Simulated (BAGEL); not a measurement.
# HF/STO-3G (density fitting with qzvpp-jkfit) run of BBrCl2 (bromodichloroborane)

What is the vertical singlet–triplet gap of BBrCl2 (bromodichloroborane) at HF/STO-3G (density fitting with qzvpp-jkfit)? 

The results are computed with BAGEL 1.2.2.

2 further runs of the same task are left out: 2 set aside as unsound or not needed.

## (1) The molecule

BBrCl2 has 4 atoms, charge 0, and is taken as a singlet. SMILES: `ClB(Cl)Br`. Geometry: relaxed at PBE0-D4/def2-TZVP.

Bond lengths: Cl1–B2 1.735 Å, B2–Cl3 1.735 Å, B2–Br4 1.901 Å. Angles: Cl1–B2–Cl3 120.1°, Cl1–B2–Br4 119.9°, Cl3–B2–Br4 119.9°.

## (2) A single-point energy at HF/STO-3G (density fitting with qzvpp-jkfit)

input.json

```json
{ "bagel" : [

{
  "title" : "molecule",
  "basis" : "sto-3g",
  "df_basis" : "qzvpp-jkfit",
  "angstrom" : true,
  "geometry" : [
    { "atom" : "Cl", "xyz" : [    0.582100,    0.666000,    1.510800 ] },
    { "atom" : "B", "xyz" : [    0.037200,   -0.038100,    0.022100 ] },
    { "atom" : "Cl", "xyz" : [    0.444300,   -1.679200,   -0.365600 ] },
    { "atom" : "Br", "xyz" : [   -1.008100,    0.991100,   -1.187600 ] }
  ]
},
{ "title" : "hf" },
{ "title" : "print", "file" : "orbitals.molden", "orbitals" : true }

]}
```

Run with:

```sh
BAGEL_NUM_THREADS=1 BAGEL input.json > input.out
```

What it wrote:

```text
* using 1 threads per process

  ===============================================================
  ===============================================================

  *** Geometry ***

  { "atom" : "Cl", "xyz" : [      1.100010,      1.258558,      2.854998 ] },
  { "atom" : "B", "xyz" : [      0.070298,     -0.071999,      0.041763 ] },
  { "atom" : "Cl", "xyz" : [      0.839605,     -3.173228,     -0.690884 ] },
  { "atom" : "Br", "xyz" : [     -1.905033,      1.872908,     -2.244239 ] },

  Number of auxiliary basis functions:      597

  Since a DF basis is specified, we compute 2- and 3-index integrals:
    o Being stored without compression. Storage requirement is 0.008 GB

  Number of basis functions:       41
  Number of electrons      :       74

    * METHOD: MOLECULE                             0.24

  *** RHF ***

  === Nuclear Repulsion ===
   351.4092291196

      * DIIS with orbital gradients will be used.

  === RHF iteration (sto-3g) ===
      0      -3478.18145784          0.01393970           0.07
      1      -3478.29765840          0.00609889           0.06
      2      -3478.31873623          0.00051326           0.06
      3      -3478.31901725          0.00004320           0.06
      4      -3478.31901962          0.00001749           0.06
      5      -3478.31902010          0.00000228           0.06
      6      -3478.31902011          0.00000021           0.06
      7      -3478.31902011          0.00000006           0.06
      8      -3478.31902011          0.00000001           0.06
      9      -3478.31902011          0.00000000           0.06
    * SCF iteration converged.

    * Permanent dipole moment:
           (    0.152862,    -0.150432,     0.176450) a.u.

    * METHOD: HF                                   0.77

    * METHOD: PRINT                                0.00

  ===============================================================
```

Run time: 1.2 s. Hardware: 1 thread of Arm Neoverse V2, shared host.

## (3) The triplet, same level

hf.json

```json
{ "bagel": [

{
  "title": "molecule",
  "basis": "sto-3g",
  "df_basis": "qzvpp-jkfit",
  "angstrom": true,
  "geometry": [
    { "atom": "Cl", "xyz": [    0.582100,    0.666000,    1.510800 ] },
    { "atom": "B", "xyz": [    0.037200,   -0.038100,    0.022100 ] },
    { "atom": "Cl", "xyz": [    0.444300,   -1.679200,   -0.365600 ] },
    { "atom": "Br", "xyz": [   -1.008100,    0.991100,   -1.187600 ] }
  ]
},
{
  "title": "uhf",
  "nopen": 2
},
{
  "title": "print",
  "file": "orbitals.molden",
  "orbitals": true
}

]}
```

Run with:

```sh
BAGEL_NUM_THREADS=1 BAGEL hf.json > hf.out
```

What it wrote:

```text
* using 1 threads per process

  ===============================================================
  ===============================================================

  *** Geometry ***

  { "atom" : "Cl", "xyz" : [      1.100010,      1.258558,      2.854998 ] },
  { "atom" : "B", "xyz" : [      0.070298,     -0.071999,      0.041763 ] },
  { "atom" : "Cl", "xyz" : [      0.839605,     -3.173228,     -0.690884 ] },
  { "atom" : "Br", "xyz" : [     -1.905033,      1.872908,     -2.244239 ] },

  Number of auxiliary basis functions:      597

  Since a DF basis is specified, we compute 2- and 3-index integrals:
    o Being stored without compression. Storage requirement is 0.008 GB

  Number of basis functions:       41
  Number of electrons      :       74

    * METHOD: MOLECULE                             0.24

  *** Open-shell HF ***

  === Nuclear Repulsion ===
   351.4092291196

      * DIIS with orbital gradients will be used.

  === UHF iteration (sto-3g) ===
      0      -3478.06974984          0.01327165           0.13
      1      -3478.11381070          0.00289866           0.13
      2      -3478.11681015          0.00098688           0.13
      3      -3478.11750387          0.00039462           0.13
      4      -3478.11771731          0.00014880           0.13
      5      -3478.11776493          0.00001669           0.13
      6      -3478.11776571          0.00000226           0.13
      7      -3478.11776573          0.00000074           0.13
      8      -3478.11776574          0.00000015           0.13
      9      -3478.11776574          0.00000007           0.13
     10      -3478.11776574          0.00000004           0.13
     11      -3478.11776574          0.00000002           0.13
     12      -3478.11776574          0.00000000           0.13
    * SCF iteration converged.

    * S^2 (UHF) is 2.0111

    * Permanent dipole moment:
           (    1.421884,    -1.400092,     1.645340) a.u.

    * METHOD: UHF                                  1.82

    * METHOD: PRINT                                0.00

  ===============================================================
```

Wall time 2.2 s (1 thread of Arm Neoverse V2, shared host).

## (4) Outcome

At HF/STO-3G (density fitting with qzvpp-jkfit):

```
                                        quantity           value
                           singlet: total energy  -3478.31902 Eh
                          singlet: dipole moment          0.71 D
                            singlet: HOMO energy        -9.78 eV
                            singlet: LUMO energy         4.66 eV
                          singlet: HOMO–LUMO gap        14.44 eV
                           triplet: total energy  -3478.11777 Eh
                          triplet: dipole moment          6.57 D
                                   triplet: ⟨S²⟩           2.011
vertical energy of the triplet above the singlet        5.476 eV
```

At this shape the triplet lies 5.48 eV (126 kcal/mol) above the singlet. In a minimal basis such a difference can be off by several eV, whatever the method.
